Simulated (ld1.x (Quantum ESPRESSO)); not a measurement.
# Be: generating and testing a PAW potential

Task: generate the file, and judge it by its errors in other configurations, its logarithmic derivatives, its ghosts and its cutoff.

The numbers are computed with ld1.x (Quantum ESPRESSO) 7.5 (PBE, scalar-relativistic, spin-unpolarised reference atom).

## (1) The design

The settings as typed:

* element: beryllium (Be, Z = 4)
* type: PAW
* frozen core: none
* valence charge: 4
* reference configuration: 1s2 2s1 2p0 (charge +1)
* partial waves: 1s (bound): rcut 0.65, rcutus 0.70 bohr; 2s (bound): rcut 0.65, rcutus 0.70 bohr; 2p (bound, empty): rcut 3.35, rcutus 3.75 bohr; 2p channel at -0.15 Ry: rcut 3.35, rcutus 3.75 bohr; 3d channel at 0.3 Ry: rcut 3.10, rcutus 3.90 bohr; 3d channel at 2.85 Ry: rcut 3.10, rcutus 3.90 bohr
* local potential: all-electron potential smoothed inside 2.10 bohr (lloc = -1)
* core correction: not asked for
* augmentation charge: PSQ, inside the norm-conserving radii

## (2) The generation run

Be.in

```
 &input
   title='Be', zed=4., rel=1, dft='PBE', iswitch=3,
   config='[He] 2s1 2p0 3d-2',
   nld=3, rlderiv=4.25, eminld=-11.0, emaxld=5.0, deld=0.04
 /
 &inputp
   pseudotype=3, lpaw=.true., tm=.true., lloc=-1, rcloc=2.10,
   nlcc=.false.,
   which_augfun='PSQ', rmatch_augfun_nc=.true.,
   file_pseudopw='Be.UPF', file_wfcaegen='ae.wfc', file_wfcncgen='nc.wfc', file_beta='beta', file_chi='chi', file_wfcusgen='us.wfc'
 /
6
1S  1  0   2.00   0.00  0.65  0.70  0.0
2S  2  0   1.00   0.00  0.65  0.70  0.0
2P  2  1   0.00   0.00  3.35  3.75  0.0
2P  2  1   0.00  -0.15  3.35  3.75  0.0
3D  3  2  -2.00   0.30  3.10  3.90  0.0
3D  3  2  -2.00   2.85  3.10  3.90  0.0
 &test
   configts(1)='1s2 2s1 2p0'
 /
```

Launch:

```console
$ ld1.x < Be.in > Be.out
```

Output in Be.out (without the banner and most projector matrices):

```text
     Program LD1 v.7.5
     --------------------------- All-electron run ----------------------------

     Be
     scalar relativistic calculation

     atomic number is  4.00
     dft =PBE   lsd =0 sic =0 latt =0  beta=0.20 tr2=1.0E-14
     Exchange-correlation= PBE
                           (   1   4   3   4   0   0   0)
     mesh =1041 r(mesh) = 100.85720 a.u. xmin = -7.00 dx = 0.01250
     1 Ry =  13.60569312 eV, c = 137.03599908

     n l     nl                  e(Ry)          e(Ha)          e(eV)
     1 0     1S 1( 2.00)        -8.6573        -4.3286      -117.7882
     2 0     2S 1( 1.00)        -1.0070        -0.5035       -13.7005
     2 1     2P 1( 0.00)        -0.7186        -0.3593        -9.7764

     final scf error:  3.8E-16 reached in  19 iterations

     Etot =     -28.563987 Ry,     -14.281994 Ha,    -388.632846 eV

     Ekin =      28.464209 Ry,      14.232105 Ha,     387.275299 eV
     Encl =     -63.660355 Ry,     -31.830177 Ha,    -866.143250 eV
     Eh   =      11.624218 Ry,       5.812109 Ha,     158.155546 eV
     Exc  =      -4.992060 Ry,      -2.496030 Ha,     -67.920442 eV

     normalization and overlap integrals

     s(1S/1S) =  1.000000  <r> =   0.4198  <r2> =    0.2403  r(max) =   0.2661
     s(2S/2S) =  1.000000  <r> =   2.2895  <r2> =    6.1753  r(max) =   1.8940
     s(2P/2P) =  1.000000  <r> =   2.3939  <r2> =    7.0048  r(max) =   1.8940

     ------------------------ End of All-electron run ------------------------

     --------------------- Generating PAW atomic setup --------------------

      Generating local potential from pseudized AE potential:
      Matching radius rcloc =   2.1000

      Local pseudo, rcloc= 2.093 Estimated cut-off energy=     5.17 Ry

      Computing core charge for PAW:
      Integrated core pseudo-charge :   0.00
      Wfc-us  1S rcutus= 0.697  Estimated cut-off energy=   102.55 Ry
      Wfc-us  2S rcutus= 0.697  Estimated cut-off energy=   209.63 Ry
      Wfc-us  2P rcutus= 3.720  Estimated cut-off energy=     5.91 Ry
      Wfc-us  2P rcutus= 3.720  Estimated cut-off energy=    11.45 Ry
      Wfc-us  3D rcutus= 3.911  Estimated cut-off energy=     8.10 Ry
      Wfc-us  3D rcutus= 3.911  Estimated cut-off energy=     9.04 Ry

     Required augmentation: PSQ   radius:    3.900000

     Q pseudized with Bessel functions
     Expected ecutrho=     816.8096 due to l1=  0   l2=  2

     Estimated PAW energy =  -28.563988 Ryd

     The PAW screened D coefficients
   -12.10239    -2.33997     0.00000     0.00000     0.00000     0.00000
    -2.33997    -0.78019     0.00000     0.00000     0.00000     0.00000
     0.00000     0.00000    -0.29165     0.01305     0.00000     0.00000
     0.00000     0.00000     0.01305    -0.16513     0.00000     0.00000
     0.00000     0.00000     0.00000     0.00000     0.00067     0.03504
     0.00000     0.00000     0.00000     0.00000     0.03504     0.35565

     The PAW descreened D coefficients (US)
   -11.36909    -2.29062     0.00000     0.00000     0.00000     0.00000
    -2.29062    -0.79653     0.00000     0.00000     0.00000     0.00000
     0.00000     0.00000     0.42747    -0.05180     0.00000     0.00000
     0.00000     0.00000    -0.05180    -1.24393     0.00000     0.00000
     0.00000     0.00000     0.00000     0.00000     0.11752     0.16775
     0.00000     0.00000     0.00000     0.00000     0.16775     0.86762

     ------------------- End of pseudopotential generation -------------------

     [... the all-electron block is printed once more ...]


     Computing logarithmic derivative in   4.24175

       Warning: n=1, l=0 expected 0 nodes, found 1
       Setting wfc to zero for this iteration
       (This warning will only be printed once per wavefunction)

     Computing logarithmic derivative in   4.24175
     Computing the partial wave expansion
     R is outside the sphere for l=    0 j= 0.00
     R is outside the sphere for l=    0 j= 0.00
     R is outside the sphere for l=    1 j= 0.00
     R is outside the sphere for l=    1 j= 0.00
     R is outside the sphere for l=    2 j= 0.00
     R is outside the sphere for l=    2 j= 0.00

     ---------------------- Testing the pseudopotential ----------------------

     Be
     scalar relativistic calculation

     atomic number is  4.00   valence charge is  4.00
     dft = SLA  PW   PBX  PBC   lsd =0 sic =0 latt =0  beta=0.20 tr2=1.0E-14
     mesh =1041 r(mesh) = 100.85720 xmin = -7.00 dx = 0.01250

     n l     nl             e AE (Ry)        e PS (Ry)    De AE-PS (Ry)
     1 0     1S   1( 2.00)       -8.65727       -8.65722       -0.00005
     2 0     2S   1( 1.00)       -1.00697       -1.00697       -0.00000
     2 1     2P   1( 0.00)       -0.71855       -0.71855       -0.00000

     eps = 9.3E-16  iter =  4

     Etot =     -28.563987 Ry,     -14.281994 Ha,    -388.632846 eV
     Etotps =   -28.563989 Ry,     -14.281995 Ha,    -388.632875 eV

     Ekin =      28.464690 Ry,      14.232345 Ha,     387.281841 eV
     Encl =     -63.660916 Ry,     -31.830458 Ha,    -866.150890 eV
     Ehrt =      11.624345 Ry,       5.812173 Ha,     158.157271 eV
     Ecxc =      -4.992109 Ry,      -2.496054 Ha,     -67.921098 eV

     ---------------------- End of pseudopotential test ----------------------
```

Run time: 1.4 s. Hardware: 1 thread, shared host. This counts the later configuration tests of the new file too.

All-electron and pseudo partial waves u(r) = r·R(r), from the program's wave files:

| r (bohr) | 2s AE | 2s PS | 1s AE | 1s PS |
| --- | --- | --- | --- | --- |
| 0.195 | -0.2912 | -0.2940 | 1.3316 | 0.9040 |
| 0.390 | -0.2001 | -0.2274 | 1.2844 | 1.1917 |
| 0.585 | -0.0031 | -0.0042 | 0.9570 | 0.9562 |
| 0.780 | 0.1994 | 0.1994 | 0.6475 | 0.6475 |
| 0.975 | 0.3715 | 0.3715 | 0.4170 | 0.4170 |
| 1.170 | 0.5029 | 0.5029 | 0.2603 | 0.2603 |
| 1.365 | 0.5967 | 0.5967 | 0.1597 | 0.1597 |
| 1.560 | 0.6564 | 0.6564 | 0.0970 | 0.0970 |
| 1.755 | 0.6858 | 0.6858 | 0.0584 | 0.0584 |
| 1.950 | 0.6901 | 0.6901 | 0.0349 | 0.0349 |
| 2.145 | 0.6749 | 0.6749 | 0.0207 | 0.0207 |
| 2.340 | 0.6455 | 0.6455 | 0.0122 | 0.0122 |
| 2.535 | 0.6065 | 0.6065 | 0.0072 | 0.0072 |
| 2.730 | 0.5619 | 0.5619 | 0.0042 | 0.0042 |
| 2.925 | 0.5147 | 0.5147 | 0.0024 | 0.0024 |
| 3.120 | 0.4671 | 0.4671 | 0.0014 | 0.0014 |
| 3.315 | 0.4205 | 0.4205 | 0.0008 | 0.0008 |
| 3.510 | 0.3762 | 0.3762 | 0.0005 | 0.0005 |
| 3.705 | 0.3345 | 0.3345 | 0.0003 | 0.0003 |
| 3.900 | 0.2960 | 0.2960 | 0.0002 | 0.0002 |
| 4.095 | 0.2607 | 0.2607 | 0.0001 | 0.0001 |
| 4.290 | 0.2286 | 0.2286 | 0.0001 | 0.0001 |
| 4.485 | 0.1997 | 0.1997 | 0.0000 | 0.0000 |
| 4.680 | 0.1739 | 0.1739 | 0.0000 | 0.0000 |
| 4.875 | 0.1509 | 0.1509 | 0.0000 | 0.0000 |
| 5.070 | 0.1305 | 0.1305 | 0.0000 | 0.0000 |

[end of part 1 of 2]
